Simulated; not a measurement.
# C65O2 slab: levels of theory, part 2 of 3

The task, for C65O2 slab: compare levels of theory; the runs are relaxing the atoms and phonons.

DFT PBE+D3(BJ), scalar-relativistic, plane waves, PAW, and further levels as typed in the inputs. The steps go on from the part before.

## (4) Relaxing the atoms: LDA

Against the reference cell of the series, 1 atom is moved.

input.yaml reads:

```yaml
crystal:
  lattice:
    - [9.84, 0.0, 0.0]
    - [-4.92, 8.5216899732, 0.0]
    - [0.0, 0.0, 21.35]
  atoms:
    - { symbol: C, position: [0.0, 0.0, 0.5784543326] }
    - { symbol: C, position: [0.0833333333, 0.1666666667, 0.5784543326] }
    - { symbol: C, position: [0.0, 0.0, 0.4215456674] }
    - { symbol: C, position: [0.1666666667, 0.0833333333, 0.4215456674] }
    - { symbol: C, position: [0.0, 0.25, 0.5784543326] }
    - { symbol: C, position: [0.0833333333, 0.4166666667, 0.5784543326] }
    - { symbol: C, position: [0.0, 0.25, 0.4215456674] }
    - { symbol: C, position: [0.1666666667, 0.3333333333, 0.4215456674] }
    - { symbol: C, position: [0.0, 0.5, 0.5784543326] }
    - { symbol: C, position: [0.0833333333, 0.6666666667, 0.5784543326] }
    - { symbol: C, position: [0.0, 0.5, 0.4215456674] }
    - { symbol: C, position: [0.1666666667, 0.5833333333, 0.4215456674] }
    - { symbol: C, position: [0.0, 0.75, 0.5784543326] }
    - { symbol: C, position: [0.0833333333, 0.9166666667, 0.5784543326] }
    - { symbol: C, position: [0.0, 0.75, 0.4215456674] }
    - { symbol: C, position: [0.1666666667, 0.8333333333, 0.4215456674] }
    - { symbol: C, position: [0.25, 0.0, 0.5784543326] }
    - { symbol: C, position: [0.3333333333, 0.1666666667, 0.5784543326] }
    - { symbol: C, position: [0.25, 0.0, 0.4215456674] }
    - { symbol: C, position: [0.4166666667, 0.0833333333, 0.4215456674] }
    - { symbol: C, position: [0.25, 0.25, 0.5784543326] }
    - { symbol: C, position: [0.3333333333, 0.4166666667, 0.5784543326] }
    - { symbol: C, position: [0.25, 0.25, 0.4215456674] }
    - { symbol: C, position: [0.4166666667, 0.3333333333, 0.4215456674] }
    - { symbol: C, position: [0.25, 0.5, 0.5784543326] }
    - { symbol: C, position: [0.3333333333, 0.6666666667, 0.5784543326] }
    - { symbol: C, position: [0.25, 0.5, 0.4215456674] }
    - { symbol: C, position: [0.4166666667, 0.5833333333, 0.4215456674] }
    - { symbol: C, position: [0.25, 0.75, 0.5784543326] }
    - { symbol: C, position: [0.3333333333, 0.9166666667, 0.5784543326] }
    - { symbol: C, position: [0.25, 0.75, 0.4215456674] }
    - { symbol: C, position: [0.4166666667, 0.8333333333, 0.4215456674] }
    - { symbol: C, position: [0.5, 0.0, 0.5784543326] }
    - { symbol: C, position: [0.5833333333, 0.1666666667, 0.5784543326] }
    - { symbol: C, position: [0.5, 0.0, 0.4215456674] }
    - { symbol: C, position: [0.6666666667, 0.0833333333, 0.4215456674] }
    - { symbol: C, position: [0.5, 0.25, 0.5784543326] }
    - { symbol: C, position: [0.5833333333, 0.4166666667, 0.5784543326] }
    - { symbol: C, position: [0.5, 0.25, 0.4215456674] }
    - { symbol: C, position: [0.6666666667, 0.3333333333, 0.4215456674] }
    - { symbol: C, position: [0.5, 0.5, 0.5784543326] }
    - { symbol: C, position: [0.5833333333, 0.6666666667, 0.5784543326] }
    - { symbol: C, position: [0.5, 0.5, 0.4215456674] }
    - { symbol: C, position: [0.6666666667, 0.5833333333, 0.4215456674] }
    - { symbol: C, position: [0.5, 0.75, 0.5784543326] }
    - { symbol: C, position: [0.5833333333, 0.9166666667, 0.5784543326] }
    - { symbol: C, position: [0.5, 0.75, 0.4215456674] }
    - { symbol: C, position: [0.6666666667, 0.8333333333, 0.4215456674] }
    - { symbol: C, position: [0.75, 0.0, 0.5784543326] }
    - { symbol: C, position: [0.8333333333, 0.1666666667, 0.5784543326] }
    - { symbol: C, position: [0.75, 0.0, 0.4215456674] }
    - { symbol: C, position: [0.9166666667, 0.0833333333, 0.4215456674] }
    - { symbol: C, position: [0.75, 0.25, 0.5784543326] }
    - { symbol: C, position: [0.8333333333, 0.4166666667, 0.5784543326] }
    - { symbol: C, position: [0.75, 0.25, 0.4215456674] }
    - { symbol: C, position: [0.9166666667, 0.3333333333, 0.4215456674] }
    - { symbol: C, position: [0.75, 0.5, 0.5784543326] }
    - { symbol: C, position: [0.8333333333, 0.6666666667, 0.5784543326] }
    - { symbol: C, position: [0.75, 0.5, 0.4215456674] }
    - { symbol: C, position: [0.9166666667, 0.5833333333, 0.4215456674] }
    - { symbol: C, position: [0.75, 0.75, 0.5784543326] }
    - { symbol: C, position: [0.8333333333, 0.9166666667, 0.5784543326] }
    - { symbol: C, position: [0.75, 0.75, 0.4215456674] }
    - { symbol: C, position: [0.9166666667, 0.8333333333, 0.4215456674] }
    - { symbol: O, position: [0.057539433, 0.0927211426, 0.7274004684] }
    - { symbol: C, position: [0.1666666667, 0.0833333333, 0.7259953162] }
    - { symbol: O, position: [0.2855691057, 0.0833333333, 0.7259953162] }
scf:
  occupations: { method: gaussian, width: 0.05 }
output:
  forces: true
hamiltonian:
  xc: lda
kpoints:
  mp_grid: { grid: [3, 3, 1] }
efield:
  axis: 3
  dipole_correction: true
relax:
  f_tol: 0.004
  max_steps: 50
  constraints:
    - { sites: [0, 1, 2, 3, 4, 5, 6, 7, 8, 9, 10, 11, 12, 13, 14, 15, 16, 17, 18, 19, 20, 21, 22, 23, 24, 25, 26, 27, 28, 29, 30, 31, 32, 33, 34, 35, 36, 37, 38, 39, 40, 41, 42, 43, 44, 45, 46, 47, 48, 49, 50, 51, 52, 53, 54, 55, 56, 57, 58, 59, 60, 61, 62, 63] }
```

The run is started by

```console
$ dft run input.yaml --threads 8 --pin off --max-ram 12288MiB --backend cpu --events-out ev --progress --plain --runs-dir out
```

Standard output (excerpt; [...] marks lines left out):

```text
[...]
relax step  26: F+E_penalty+E_count = -16901.70837752 eV  Δ(F+E_penalty+E_count) = -3.650e-7 eV  max|allowed force component| = 1.866e-3 eV/Å  Δτ_max = 0.0041 Å  (7 SCF iters, accepted)
SCF converged after 7 iterations
Free energy (F): -16901.708378 eV
[...]
E sigma→0 (E₀):  -16901.702109 eV
Entropy (-TS):   -0.012537 eV (-0.187 meV/atom)
Fermi energy:    -0.861668 eV
[...]
    - { symbol: C, position: [0.8333333332999999, 0.9166666667, 0.5784543325999999] }
    - { symbol: C, position: [0.75, 0.75, 0.42154566739999993] }
    - { symbol: C, position: [0.9166666667000001, 0.8333333333, 0.42154566739999993] }
    - { symbol: O, position: [0.17380889646871495, 0.08371057916782956, 0.71886116312356] }
    - { symbol: C, position: [0.2919062227777584, 0.08383427205870737, 0.7184682647492633] }
    - { symbol: O, position: [0.40999809487591665, 0.08394803215195484, 0.7188762648524545] }
```

Run time: 14 min. Hardware: 8 threads of Arm Neoverse N1, shared host; peak memory 6.9 GiB.

Over 26 steps the energy fell by 0.127 eV, and no atom moved more than 1.24 Å.

[end of part 2 of 3]
